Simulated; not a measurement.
# SrAl2O2: from a guess to a relaxed structure, part 3 of 4

The task: take a trial cell of SrAl2O2 to zero force and stress.

DFT PBE, scalar-relativistic, plane waves, PAW.

**6. Relaxation on the finer mesh**

The end of the coarse run is made exact in the group found at a tolerance of 0.06 Å and reduced to its primitive cell.

The input, input.yaml:

```yaml
crystal:
  lattice:
    - [3.7629014939, 0.0, 0.0]
    - [0.0, 3.7629014939, 0.0]
    - [0.0, 0.0, 7.2697113008]
  atoms:
    - { symbol: Sr, position: [0.0, 0.0, 0.0] }
    - { symbol: Al, position: [0.0, 0.5, 0.5] }
    - { symbol: Al, position: [0.5, 0.0, 0.5] }
    - { symbol: O, position: [0.0, 0.0, 0.5] }
    - { symbol: O, position: [0.5, 0.5, 0.0] }
basis:
  ecutwfc: 420
kpoints:
  mp_grid: { grid: [10, 10, 6] }
hamiltonian:
  xc: pbe
scf:
  occupations: { method: gaussian, width: 0.1 }
output:
  forces: true
  stress: true
  eigenvalues: true
  write_density: true
  write_potential: true
  elf: true
  volumetric_format: npy
relax:
  adjacent_minimum: "off"
  f_tol: 0.01
  max_steps: 80
  cell: { stress_tol: 0.05 }
```

Run with:

```sh
> dft run input.yaml --threads 1 --pin off --max-ram 2560MiB --backend cpu --events-out ev --progress --plain --runs-dir out
```

The program printed:

```text
Warning: RAYON_NUM_THREADS=1 ignored (pool sized by the plan → 1); use --threads N
Engine: dft, x86_64-unknown-linux-gnu
Pseudopotentials: kind: paw
Pseudopotential: Sr, paw, valence charge 10, recommended cutoff 420 eV (normal), Sr.paw
Pseudopotential: Al, paw, valence charge 3, recommended cutoff 420 eV (normal), Al.paw
Pseudopotential: O, paw, valence charge 6, recommended cutoff 420 eV (normal), O.paw
Functional definition: PBE
  parameter kappa = 0.804
  parameter beta = 0.06672455060314922
  exchange = pbe_x(kappa = kappa, mu = beta*pi^2/3)
  correlation = pbe_c(beta = beta)
Crystal: 5 atoms, lattice volume = 102.935 Å³
Basis set: ecut = 420 eV, 2009 PW (Γ), exchange–correlation on 54×54×100 points (8 copies of the dense FFT grid, shifted against one another)
Bands: 19, of which v1, the nominal top of the filled ones, is band 14 counted from 1 (13 counted from 0)
Symmetry: 16 space group operations
Space group: P4/mmm (ITA 123), of the structure as read, at distance tolerance 4.7e-5 Å
k-points: 84 of 600
Non-local potential: Sr, projectors of the file, l = 0: 3, l = 1: 2, l = 2: 2
Non-local potential: Al, projectors of the file, l = 0: 2, l = 1: 2, l = 2: 1
Non-local potential: O, projectors of the file, l = 0: 2, l = 1: 2, l = 2: 1
PAW form: soft (Blöchl's): semilocal exchange-correlation on the pseudo side does not see the compensation charge
PAW one-centre angular grid: Sr, 110 points (default); XC on 64 Gauss nodes
PAW one-centre angular grid: Al, 110 points (default); XC on 64 Gauss nodes
PAW one-centre angular grid: O, 110 points (default); XC on 64 Gauss nodes
Initial density: superposition of atomic densities (neutral atoms: chi_scale 0, normalization atom), corrected by the library's trained network
Initial wavefunctions: pseudopotential atomic-orbital guess
Functional: x = pbe(κ = 0.804, μ = 0.2195149727645171), c = pbe(β = 0.06672455060314922)
SCF iter   1: F=—  HF=-5754.017603 eV  |F-HF|=—  |Δ(HF+E_count)|=         —  Δρ=1.63e-2  dr2=6.53e-1  ethr=1.77e-3  ⟨swp⟩=7.2  Hψ=10044  notcnv=0
preconditioner: auto → Kerker (q_TF=auto, 2.196 Å⁻¹)  [metal: Δε(μ)=0.028 eV  Ē_g=10.714 eV  σ=0.100 eV  W_gap=0.16  n_scr=16 (ndim 8)  ℏωp=17.9 eV  f_vac=0.000  D(μ)=1.84/eV (n_scr^D=8)]
SCF iter   2: F=—  HF=-5753.965367 eV  |F-HF|=—  |Δ(HF+E_count)|=   5.22e-2  Δρ=6.64e-3  dr2=2.42e-1  ethr=1.77e-3  ⟨swp⟩=1.2  Hψ=2288  notcnv=0  defer=1
SCF iter   3: F=—  HF=-5753.927641 eV  |F-HF|=—  |Δ(HF+E_count)|=   3.77e-2  Δρ=2.54e-3  dr2=5.67e-2  ethr=8.65e-4  ⟨swp⟩=2.2  Hψ=1859  notcnv=0  defer=4
SCF iter   4: F=—  HF=-5753.912218 eV  |F-HF|=—  |Δ(HF+E_count)|=   1.54e-2  Δρ=9.14e-4  dr2=3.25e-3  ethr=2.02e-4  ⟨swp⟩=1.5  Hψ=2313  notcnv=0  defer=38
SCF iter   5: F=—  HF=-5753.911396 eV  |F-HF|=—  |Δ(HF+E_count)|=   8.22e-4  Δρ=3.79e-4  dr2=2.74e-4  ethr=1.16e-5  ⟨swp⟩=2.6  Hψ=2431  notcnv=0  defer=38
SCF iter   6: F=—  HF=-5753.911360 eV  |F-HF|=—  |Δ(HF+E_count)|=   3.55e-5  Δρ=1.67e-4  dr2=3.34e-5  ethr=9.79e-7  ⟨swp⟩=2.4  Hψ=2467  notcnv=0  defer=38
SCF iter   7: F=—  HF=-5753.911546 eV  |F-HF|=—  |Δ(HF+E_count)|=   1.86e-4  Δρ=4.22e-5  dr2=2.52e-6  ethr=1.19e-7  ⟨swp⟩=2.1  Hψ=2511  notcnv=0  defer=38
SCF iter   8: F=—  HF=-5753.911547 eV  |F-HF|=—  |Δ(HF+E_count)|=   1.17e-6  Δρ=1.31e-5  dr2=2.95e-7  ethr=8.99e-9  ⟨swp⟩=2.5  Hψ=2440  notcnv=0  defer=38
SCF iter   9: F=-5753.911547 eV  HF=-5753.911547 eV  |F-HF|=6.10e-9  |Δ(HF+E_count)|=   1.02e-7  Δρ=2.89e-6  dr2=1.05e-8  ethr=3.57e-10  ⟨swp⟩=13.5  Hψ=13450  notcnv=0
SCF 1 converged in 9 iterations: F = -5753.911547 eV  dr2 = 1.05e-8
relax step   1: F+E_penalty+E_count = -5753.91154712 eV  Δ(F+E_penalty+E_count) = +0.000e0 eV  max|allowed force component| = 2.046e-29 eV/Å  Δτ_max = 0.0000 Å  P = +0.773 GPa  Ω = 102.935 Å³  (9 SCF iters, dr2 threshold 1.00e-7 eV, accepted)
Crystal: 5 atoms, lattice volume = 101.913 Å³
Basis set: ecut = 420 eV, 2007 PW (Γ), exchange–correlation on 54×54×100 points (8 copies of the dense FFT grid, shifted against one another)
Initial density: handed on by an earlier stage of this run
Initial wavefunctions: those handed on with the density
iter 1 solved again at ethr=1.24e-5 eV; its pass at ethr=3.10e-3 eV (dr2=3.48e-3 eV) is discarded
SCF iter   1: F=—  HF=-5753.921918 eV  |F-HF|=—  |Δ(HF+E_count)|=         —  Δρ=1.51e-3  dr2=2.83e-3  ethr=1.24e-5  ⟨swp⟩=2.0  Hψ=10681  notcnv=0
preconditioner: auto → Kerker (q_TF=auto, 2.200 Å⁻¹)  [metal: Δε(μ)=0.028 eV  Ē_g=10.882 eV  σ=0.100 eV  W_gap=0.16  n_scr=16 (ndim 8)  ℏωp=18.0 eV  f_vac=0.000  D(μ)=1.71/eV (n_scr^D=6)]
SCF iter   2: F=—  HF=-5753.921574 eV  |F-HF|=—  |Δ(HF+E_count)|=   3.44e-4  Δρ=5.50e-4  dr2=4.35e-4  ethr=1.01e-5  ⟨swp⟩=1.8  Hψ=1750  notcnv=0
SCF iter   3: F=—  HF=-5753.921705 eV  |F-HF|=—  |Δ(HF+E_count)|=   1.31e-4  Δρ=1.76e-4  dr2=5.37e-5  ethr=1.55e-6  ⟨swp⟩=1.8  Hψ=1766  notcnv=0
SCF iter   4: F=—  HF=-5753.921701 eV  |F-HF|=—  |Δ(HF+E_count)|=   4.65e-6  Δρ=4.93e-5  dr2=6.28e-6  ethr=1.92e-7  ⟨swp⟩=2.2  Hψ=2553  notcnv=0
SCF iter   5: F=—  HF=-5753.921700 eV  |F-HF|=—  |Δ(HF+E_count)|=   2.88e-7  Δρ=1.88e-5  dr2=1.28e-6  ethr=2.24e-8  ⟨swp⟩=2.2  Hψ=2490  notcnv=0
SCF iter   6: F=-5753.921700 eV  HF=-5753.921700 eV  |F-HF|=2.28e-7  |Δ(HF+E_count)|=   2.52e-7  Δρ=7.30e-6  dr2=2.78e-7  ethr=1.79e-9  ⟨swp⟩=11.5  Hψ=12812  notcnv=0
SCF 2 converged in 6 iterations: F = -5753.921700 eV  dr2 = 2.78e-7
relax step   2: F+E_penalty+E_count = -5753.92170002 eV  Δ(F+E_penalty+E_count) = -1.015e-2 eV  max|allowed force component| = 2.030e-29 eV/Å  Δτ_max = 0.0000 Å  P = +0.519 GPa  Ω = 101.913 Å³  energy of the carried Pulay correction = +1.483e-3 eV  (6 SCF iters, dr2 threshold 5.00e-7 eV, accepted)
Crystal: 5 atoms, lattice volume = 101.196 Å³
Basis set: ecut = 420 eV, 1983 PW (Γ), exchange–correlation on 54×54×100 points (8 copies of the dense FFT grid, shifted against one another)
iter 1 solved again at ethr=1.92e-5 eV; its pass at ethr=3.10e-3 eV (dr2=5.37e-3 eV) is discarded
SCF iter   1: F=—  HF=-5753.927233 eV  |F-HF|=—  |Δ(HF+E_count)|=         —  Δρ=1.84e-3  dr2=4.42e-3  ethr=1.92e-5  ⟨swp⟩=2.0  Hψ=10482  notcnv=0
preconditioner: auto → Kerker (q_TF=auto, 2.202 Å⁻¹)  [metal: Δε(μ)=0.068 eV  Ē_g=10.867 eV  σ=0.100 eV  W_gap=0.34  n_scr=16 (ndim 8)  ℏωp=18.1 eV  f_vac=0.000  D(μ)=1.79/eV (n_scr^D=8)]
SCF iter   2: F=—  HF=-5753.926722 eV  |F-HF|=—  |Δ(HF+E_count)|=   5.10e-4  Δρ=6.53e-4  dr2=6.87e-4  ethr=1.58e-5  ⟨swp⟩=1.6  Hψ=1675  notcnv=0
SCF iter   3: F=—  HF=-5753.926627 eV  |F-HF|=—  |Δ(HF+E_count)|=   9.56e-5  Δρ=2.05e-4  dr2=7.46e-5  ethr=2.45e-6  ⟨swp⟩=1.5  Hψ=1657  notcnv=0
SCF iter   4: F=—  HF=-5753.926807 eV  |F-HF|=—  |Δ(HF+E_count)|=   1.80e-4  Δρ=4.87e-5  dr2=3.35e-6  ethr=2.66e-7  ⟨swp⟩=2.8  Hψ=2723  notcnv=0
SCF iter   5: F=—  HF=-5753.926807 eV  |F-HF|=—  |Δ(HF+E_count)|=   5.88e-7  Δρ=1.59e-5  dr2=6.14e-7  ethr=1.20e-8  ⟨swp⟩=2.1  Hψ=2086  notcnv=0
SCF iter   6: F=-5753.926807 eV  HF=-5753.926807 eV  |F-HF|=3.68e-8  |Δ(HF+E_count)|=   4.30e-8  Δρ=5.40e-6  dr2=7.98e-8  ethr=1.79e-9  ⟨swp⟩=10.9  Hψ=12052  notcnv=0
SCF 3 converged in 6 iterations: F = -5753.926807 eV  dr2 = 7.98e-8
relax step   3: F+E_penalty+E_count = -5753.92680719 eV  Δ(F+E_penalty+E_count) = -5.107e-3 eV  max|allowed force component| = 1.006e-29 eV/Å  Δτ_max = 0.0000 Å  P = +0.024 GPa  Ω = 101.196 Å³  energy of the carried Pulay correction = +2.503e-3 eV  (6 SCF iters, dr2 threshold 5.00e-7 eV, accepted)
Basis set: ecut = 420 eV, 1983 PW (Γ), exchange–correlation on 54×54×96 points (8 copies of the dense FFT grid, shifted against one another)
Initial wavefunctions: pseudopotential atomic-orbital guess (no wavefunctions were taken with the density)
iter 1 solved again at ethr=3.34e-7 eV; its pass at ethr=3.10e-3 eV (dr2=9.36e-5 eV) is discarded
SCF iter   1: F=—  HF=-5753.925171 eV  |F-HF|=—  |Δ(HF+E_count)|=         —  Δρ=1.35e-4  dr2=2.18e-6  ethr=3.34e-7  ⟨swp⟩=3.8  Hψ=14963  notcnv=0
preconditioner: auto → Kerker (q_TF=auto, 2.202 Å⁻¹)  [metal: Δε(μ)=0.037 eV  Ē_g=10.881 eV  σ=0.100 eV  W_gap=0.20  n_scr=16 (ndim 8)  ℏωp=18.1 eV  f_vac=0.000  D(μ)=1.78/eV (n_scr^D=6)]
SCF iter   2: F=—  HF=-5753.925439 eV  |F-HF|=—  |Δ(HF+E_count)|=   2.68e-4  Δρ=6.87e-5  dr2=6.11e-7  ethr=7.79e-9  ⟨swp⟩=2.0  Hψ=2692  notcnv=0
SCF iter   3: F=—  HF=-5753.925451 eV  |F-HF|=—  |Δ(HF+E_count)|=   1.19e-5  Δρ=8.59e-6  dr2=1.23e-7  ethr=2.18e-9  ⟨swp⟩=2.0  Hψ=2686  notcnv=0
SCF iter   4: F=—  HF=-5753.925451 eV  |F-HF|=—  |Δ(HF+E_count)|=   1.07e-8  Δρ=3.02e-6  dr2=4.65e-8  ethr=4.39e-10  ⟨swp⟩=1.2  Hψ=1621  notcnv=0
SCF iter   5: F=—  HF=-5753.925451 eV  |F-HF|=—  |Δ(HF+E_count)|=   7.32e-9  Δρ=1.33e-6  dr2=9.73e-9  ethr=1.66e-10  ⟨swp⟩=1.3  Hψ=1625  notcnv=0
SCF iter   6: F=—  HF=-5753.925451 eV  |F-HF|=—  |Δ(HF+E_count)|=   1.97e-9  Δρ=7.74e-7  dr2=4.37e-10  ethr=3.47e-11  ⟨swp⟩=2.3  Hψ=2220  notcnv=0
SCF iter   7: F=-5753.925451 eV  HF=-5753.925451 eV  |F-HF|=2.18e-11  |Δ(HF+E_count)|=  7.46e-11  Δρ=2.03e-7  dr2=4.73e-11  ethr=1.00e-12  ⟨swp⟩=5.5  Hψ=8971  notcnv=0
SCF 4 converged in 7 iterations: F = -5753.925451 eV  dr2 = 4.73e-11
relax step   4: F+E_penalty+E_count = -5753.92545055 eV  Δ(F+E_penalty+E_count) = +1.357e-3 eV  max|allowed force component| = 3.246e-29 eV/Å  Δτ_max = 0.0000 Å  P = -0.006 GPa  Ω = 101.196 Å³  stress off target by 1.02e-1 GPa  SCF on the basis re-selected at this cell (its energy is not comparable with the rows above)  (7 SCF iters)
basis re-selected at this cell: Δ(F+E_penalty+E_count) = +1.357e-3 eV, ΔP = -0.030 GPa vs the last step (what re-selecting the basis moved, of the pressure what is left beyond the Pulay correction that the steps carried, after the strain that the cell walked since its last selection, with what the two solves' SCF thresholds leave and, on support functions, any second-order correction that the steps lacked; it is no measure of the basis error at this ecutwfc). The dense FFT grid was sized anew with the basis: this SCF ran on 27×27×48 points, the steps before it on 27×27×50, so part of this shift can come from that change (see relax.cell in the input reference). This SCF's stress stands 1.02e-1 GPa from its target on what of the cell is left free (relax.cell.stress_tol is 5.00e-2 GPa) and its largest allowed force component is 3.25e-29 eV/Å (relax.f_tol is 1.00e-2 eV/Å): not within both, so this SCF does not close the relaxation
Crystal: 5 atoms, lattice volume = 100.718 Å³
Basis set: ecut = 420 eV, 1967 PW (Γ), exchange–correlation on 54×54×96 points (8 copies of the dense FFT grid, shifted against one another)
iter 1 solved again at ethr=1.32e-6 eV; its pass at ethr=3.10e-3 eV (dr2=3.69e-4 eV) is discarded
SCF iter   1: F=—  HF=-5753.926123 eV  |F-HF|=—  |Δ(HF+E_count)|=         —  Δρ=4.64e-4  dr2=2.75e-4  ethr=1.32e-6  ⟨swp⟩=3.0  Hψ=10167  notcnv=0
preconditioner: auto → Kerker (q_TF=auto, 2.204 Å⁻¹)  [metal: Δε(μ)=0.065 eV  Ē_g=10.886 eV  σ=0.100 eV  W_gap=0.33  n_scr=16 (ndim 8)  ℏωp=18.1 eV  f_vac=0.000  D(μ)=1.79/eV (n_scr^D=6)]
SCF iter   2: F=—  HF=-5753.926087 eV  |F-HF|=—  |Δ(HF+E_count)|=   3.60e-5  Δρ=1.77e-4  dr2=5.18e-5  ethr=9.82e-7  ⟨swp⟩=1.9  Hψ=1777  notcnv=0
SCF iter   3: F=—  HF=-5753.926306 eV  |F-HF|=—  |Δ(HF+E_count)|=   2.19e-4  Δρ=6.09e-5  dr2=1.23e-5  ethr=1.85e-7  ⟨swp⟩=2.5  Hψ=2374  notcnv=0
SCF iter   4: F=—  HF=-5753.926308 eV  |F-HF|=—  |Δ(HF+E_count)|=   1.90e-6  Δρ=3.12e-5  dr2=2.87e-6  ethr=4.39e-8  ⟨swp⟩=2.2  Hψ=2143  notcnv=0
SCF iter   5: F=—  HF=-5753.926307 eV  |F-HF|=—  |Δ(HF+E_count)|=   5.57e-7  Δρ=1.32e-5  dr2=6.08e-7  ethr=1.03e-8  ⟨swp⟩=2.2  Hψ=2326  notcnv=0
SCF iter   6: F=—  HF=-5753.926307 eV  |F-HF|=—  |Δ(HF+E_count)|=   1.50e-7  Δρ=4.33e-6  dr2=5.74e-8  ethr=2.17e-9  ⟨swp⟩=1.5  Hψ=1640  notcnv=0
SCF iter   7: F=-5753.926307 eV  HF=-5753.926307 eV  |F-HF|=9.75e-10  |Δ(HF+E_count)|=   1.22e-8  Δρ=1.21e-6  dr2=2.42e-9  ethr=9.30e-11  ⟨swp⟩=9.2  Hψ=10334  notcnv=0
SCF 5 converged in 7 iterations: F = -5753.926307 eV  dr2 = 2.42e-9
relax step   5: F+E_penalty+E_count = -5753.92630726 eV  Δ(F+E_penalty+E_count) = -8.567e-4 eV  max|allowed force component| = 2.117e-29 eV/Å  Δτ_max = 0.0000 Å  P = +0.025 GPa  Ω = 100.718 Å³  energy of the carried Pulay correction = +7.092e-4 eV  (7 SCF iters, dr2 threshold 2.60e-8 eV, accepted)
iter 1 solved again at ethr=3.15e-7 eV; its pass at ethr=3.10e-3 eV (dr2=8.83e-5 eV) is discarded
SCF iter   1: F=—  HF=-5753.925449 eV  |F-HF|=—  |Δ(HF+E_count)|=         —  Δρ=2.94e-5  dr2=1.46e-7  ethr=3.15e-7  ⟨swp⟩=3.9  Hψ=15047  notcnv=0
preconditioner: auto → Kerker (q_TF=auto, 2.204 Å⁻¹)  [metal: Δε(μ)=0.064 eV  Ē_g=10.887 eV  σ=0.100 eV  W_gap=0.32  n_scr=16 (ndim 8)  ℏωp=18.1 eV  f_vac=0.000  D(μ)=1.79/eV (n_scr^D=6)]
SCF iter   2: F=—  HF=-5753.925679 eV  |F-HF|=—  |Δ(HF+E_count)|=   2.30e-4  Δρ=1.56e-5  dr2=4.22e-8  ethr=5.23e-10  ⟨swp⟩=3.2  Hψ=3290  notcnv=0
SCF iter   3: F=—  HF=-5753.925679 eV  |F-HF|=—  |Δ(HF+E_count)|=   9.54e-8  Δρ=5.72e-6  dr2=4.79e-9  ethr=1.51e-10  ⟨swp⟩=2.0  Hψ=2637  notcnv=0
SCF iter   4: F=—  HF=-5753.925679 eV  |F-HF|=—  |Δ(HF+E_count)|=   2.19e-8  Δρ=9.27e-7  dr2=4.62e-10  ethr=1.71e-11  ⟨swp⟩=2.0  Hψ=2683  notcnv=0
iter 5 did not close the SCF: its close was put off for the readings that it lacked (scf_convergence_deferred on its scf_iter line)
SCF iter   5: F=-5753.925679 eV  HF=-5753.925679 eV  |F-HF|=1.09e-11  |Δ(HF+E_count)|=  4.85e-10  Δρ=1.91e-7  dr2=4.67e-11  ethr=1.65e-12  ⟨swp⟩=2.3  Hψ=2336  notcnv=0
SCF iter   6: F=-5753.925679 eV  HF=-5753.925679 eV  |F-HF|=4.55e-12  |Δ(HF+E_count)|=  1.00e-11  Δρ=6.00e-8  dr2=9.44e-12  ethr=1.00e-12  ⟨swp⟩=5.4  Hψ=7980  notcnv=0
SCF 6 converged in 6 iterations: F = -5753.925679 eV  dr2 = 9.44e-12
relax step   6: F+E_penalty+E_count = -5753.92567900 eV  Δ(F+E_penalty+E_count) = +6.283e-4 eV  max|allowed force component| = 1.254e-29 eV/Å  Δτ_max = 0.0000 Å  P = +0.016 GPa  Ω = 100.718 Å³  stress off target by 2.18e-2 GPa  SCF on the basis re-selected at this cell (its energy is not comparable with the rows above)  (6 SCF iters)
basis re-selected at this cell: Δ(F+E_penalty+E_count) = +6.283e-4 eV, ΔP = -0.008 GPa vs the last step (what re-selecting the basis moved, of the pressure what is left beyond the Pulay correction that the steps carried, after the strain that the cell walked since its last selection, with what the two solves' SCF thresholds leave and, on support functions, any second-order correction that the steps lacked; it is no measure of the basis error at this ecutwfc). This SCF's stress stands 2.18e-2 GPa from its target on what of the cell is left free (relax.cell.stress_tol is 5.00e-2 GPa) and its largest allowed force component is 1.25e-29 eV/Å (relax.f_tol is 1.00e-2 eV/Å): within both
SCF converged after 6 iterations
Free energy (F): -5753.925679 eV
Harris-Foulkes:  -5753.925679 eV  (|F-HF|=4.55e-12)
Internal energy: -5753.916740 eV  (E = F + TS)
E sigma→0 (E₀):  -5753.921209 eV
Entropy (-TS):   -0.008939 eV (-1.788 meV/atom)
Fermi energy:    6.044502 eV
--- Per-component energies (eV) ---
  E_band       = -149.605869
  E_kinetic    = 638.940636
  E_local      = -1711.843317  (includes V_loc(G=0)·N_el)
  E_nonlocal   = 318.198565
  E_hartree    = 564.756121
  E_xc         = -398.898761
  E_vxc        = -406.196140  (∫ρ·V_xc dr)
  E_paw        = -3944.375956  (= ΣΔE_a)
  E_vpaw       = -118.222658  (= ΣTr[D̂ρ^β])
  E_aug_tail   = 0.004748  (compensation charges beyond the density's cutoff)
  E_ewald      = -1220.698776
  E_smearing   = -0.008939  (= −TS)
  E_closure    = 0.000000  (closes the sum)
  Σ components = -5753.925679   (vs F -5753.925679, Δ=0.00e0)
--- Forces (eV/Å), atoms counted from 1 ---
  atom   1  Sr    -0.00000000     0.00000000     0.00000000
  atom   2  Al     0.00000000     0.00000000     0.00000000
  atom   3  Al    -0.00000000     0.00000000     0.00000000
  atom   4  O      0.00000000    -0.00000000     0.00000000
  atom   5  O      0.00000000    -0.00000000     0.00000000
  max |Σ_I F_I| component: 1.62e-29 eV/Å
--- Stress (GPa, compression-positive) ---
        0.021770       0.000000       0.000000
        0.000000       0.021770       0.000000
        0.000000       0.000000       0.004923
  P = ⅓ Tr σ = 0.0162 GPa (0.162 kbar)
--- Band table (eV; the first three rows and the last of 84) ---
  k-point 0: bands = ["-28.8411", "-16.1518", "-11.0999", "-10.5993", "-10.5993", "-10.0708", "-2.5628", "-2.5628", "-1.0410", "0.0647", "3.9443", "4.6704", "4.6704", "6.8190", "7.2614", "7.3791", "9.3158", "9.9463", "9.9463"]
  k-point 1: bands = ["-28.8411", "-16.1523", "-11.0977", "-10.5992", "-10.5992", "-10.0708", "-2.5633", "-2.5633", "-1.0609", "0.0640", "4.0331", "4.6701", "4.6701", "6.3067", "7.3072", "8.0209", "9.1212", "9.8720", "9.8720"]
  k-point 2: bands = ["-28.8411", "-16.1533", "-11.0931", "-10.5992", "-10.5992", "-10.0709", "-2.5638", "-2.5638", "-1.0998", "0.0621", "4.2586", "4.6700", "4.6700", "5.7329", "7.4179", "8.7840", "8.9675", "9.7702", "9.7702"]
  k-point 83: bands = ["-28.7948", "-15.8719", "-11.0160", "-10.8940", "-10.8940", "-10.0346", "-3.6461", "-3.6461", "-0.5150", "2.2890", "4.2789", "4.2789", "4.7070", "6.2491", "6.2491", "7.3207", "7.3207", "9.4124", "10.0692"]
--- Relaxed structure (4 steps of the walk, 4 accepted, 2 SCFs on fresh bases) ---
  F+E_penalty+E_count = -5753.92567900 eV   max|allowed force component| = 1.254e-29 eV/Å   (the final SCF, on the basis selected at the relaxed cell)
  cell:  # Å, volume = 100.7182 Å³
    - [3.7933373888172306, 0.0, 0.0]
    - [0.0, 3.7933373888172306, 0.0]
    - [0.0, 0.0, 6.999465177312721]
  atoms:
    - { symbol: Sr, position: [4.0945636180151735e-35, 9.596633479723064e-36, 0.0] }
    - { symbol: Al, position: [-4.542406513735584e-35, 0.5, 0.5] }
    - { symbol: Al, position: [0.5, -1.5994389132871773e-36, 0.5] }
    - { symbol: O, position: [2.5591022612594815e-36, 4.798316739861532e-36, 0.5] }
    - { symbol: O, position: [0.5, 0.5, 0.0] }
```

Wall time 72 s (1 thread of Intel Xeon at 2.70GHz, shared host); peak memory 0.48 GiB.

The steps of the relaxation:

| step | energy from step 1 (eV/cell) | largest force component (eV/Å) | pressure (GPa) | volume (Å³) |
| --- | --- | --- | --- | --- |
| 1 | 0.0000 | 0.0000 | 0.77 | 102.93 |
| 2 | -0.0102 | 0.0000 | 0.52 | 101.91 |
| 3 | -0.0153 | 0.0000 | 0.02 | 101.20 |
| 4 | -0.0139 | 0.0000 | -0.01 | 101.20 |
| 5 | -0.0148 | 0.0000 | 0.02 | 100.72 |
| 6 | -0.0141 | 0.0000 | 0.02 | 100.72 |

Step 1 is the start. Steps 4, 6 each repeat the geometry before them on a plane-wave basis chosen anew, so the energy can jump there without any move.

|  | before | after | change |
| --- | --- | --- | --- |
| a (Å) | 3.763 | 3.793 | +0.8 % |
| b (Å) | 3.763 | 3.793 | +0.8 % |
| c (Å) | 7.270 | 6.999 | -3.7 % |
| volume (Å³/atom) | 20.59 | 20.14 | -2.2 % |
| shortest distance (Å) | 1.881 | 1.897 | +0.8 % |
| space group (0.01 Å) | P4/mmm | P4/mmm | same |

The run keeps the 16 symmetry operations of the start, so it could not have lowered the symmetry.

Density in a lattice plane of the grid's cell (edges 3.79 and 7.00 Å, at 0.000 of the third edge), which holds Sr and Al and O.

Values in e/Å³, 12 rows by 6 columns:
```
2.40 1.07 0.09 0.04 0.09 1.07
0.27 0.12 0.03 0.03 0.03 0.12
0.04 0.03 0.04 0.05 0.04 0.03
0.15 0.10 0.10 0.12 0.10 0.10
2.27 0.64 0.18 0.11 0.18 0.64
7.62 1.81 0.21 0.07 0.21 1.81
2.27 0.64 0.18 0.11 0.18 0.64
0.15 0.10 0.10 0.12 0.10 0.10
0.04 0.03 0.04 0.05 0.04 0.03
0.27 0.12 0.03 0.03 0.03 0.12
2.40 1.07 0.09 0.04 0.09 1.07
1.05 2.21 0.17 0.04 0.17 2.21
```
Columns run along the first of these edges and rows up along the second, over one cell in 6 and 12 even steps from the bottom left corner. Atoms in the plane (fractional): Sr at (0.00, 0.00), Al at (0.50, 0.50), O at (0.00, 0.50).

ELF in the same plane.

Values, 12 rows by 6 columns:
```
0.82 0.84 0.09 0.03 0.09 0.84
0.52 0.20 0.03 0.07 0.03 0.20
0.03 0.04 0.18 0.34 0.18 0.04
0.35 0.18 0.34 0.66 0.34 0.18
0.82 0.66 0.24 0.17 0.24 0.66
0.30 0.82 0.22 0.18 0.22 0.82
0.82 0.66 0.24 0.17 0.24 0.66
0.35 0.18 0.34 0.66 0.34 0.18
0.03 0.04 0.18 0.34 0.18 0.04
0.52 0.20 0.03 0.07 0.03 0.20
0.82 0.84 0.09 0.03 0.09 0.84
0.00 0.85 0.22 0.03 0.22 0.85
```
Columns run along the first of these edges and rows up along the second, over one cell in 6 and 12 even steps from the bottom left corner. Atoms in the plane (fractional): Sr at (0.00, 0.00), Al at (0.50, 0.50), O at (0.00, 0.50).

Both are smooth fields of the valence electrons: close to the nuclei they are not physical.

Maxima of ELF outside the ion cores: 0.84 in the shell around O, 0.6 Å from O; 0.81 beside Al, off the lines to its neighbours, 1.0 Å from Al.

(Continued in part 4 of 4.)
